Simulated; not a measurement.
# CaMg: the cost of one run

Computed with an electronic-structure code (DFT PBE, scalar-relativistic, plane waves, PAW, unless a step's input says otherwise).

1 further run of the same task is left out (it didn't finish).

## (1) The structure to begin with

The structure is tetragonal, space group P4/mmm (No. 123). Conventional cell: a = 4.027 Å, b = 4.027 Å, c = 3.862 Å, α = 90.00°, β = 90.00°, γ = 90.00°. Around Ca (site symmetry 4/mmm) lie 8 Mg at 3.44 Å and 6 Ca at 3.86 to 4.03 Å. Mg (site symmetry 4/mmm) is surrounded by 8 Ca at 3.44 Å and 6 Mg at 3.86 to 4.03 Å.

As a file:

```xyz
2
Lattice="4.0274 0.0000 0.0000 0.0000 4.0274 0.0000 0.0000 0.0000 3.8616" Properties=species:S:1:pos:R:3 pbc="T T T"
Ca    0.0000    0.0000    1.9308
Mg    2.0137    2.0137    0.0000
```

The structure comes from the Materials Project (structure only).

## (2) Functional and cell changed: LDA

What differs from the listed cell: strain xx, yy, zz, yz, xz, xy = -6.0, -6.0, +0.0, +0.0, +0.0, +0.0 %.

Contents of input.yaml:

```yaml
crystal:
  lattice:
    - [3.786495238, 0.0, 0.0]
    - [0.0, 3.786495238, 0.0]
    - [0.0, 0.0, 3.8623580586]
  atoms:
    - { symbol: Ca, position: [0.0, 0.0, 0.5] }
    - { symbol: Mg, position: [0.5, 0.5, 0.0] }
basis:
  ecutwfc: 420
kpoints:
  mp_grid: { grid: [10, 10, 12] }
hamiltonian:
  xc: lda
scf:
  occupations: { method: gaussian, width: 0.1 }
output:
  forces: true
  stress: true
  eigenvalues: true
  populations: true
```

Command:

```
> dft run input.yaml --threads 1 --pin off --max-ram 1331MiB --backend cpu --events-out ev --progress --plain --runs-dir out
```

**Question.** How long does this run take on 1 thread of an x86-64 CPU, shared host, and how much memory does it need?

About 16 s, with a peak of 0.38 GiB.
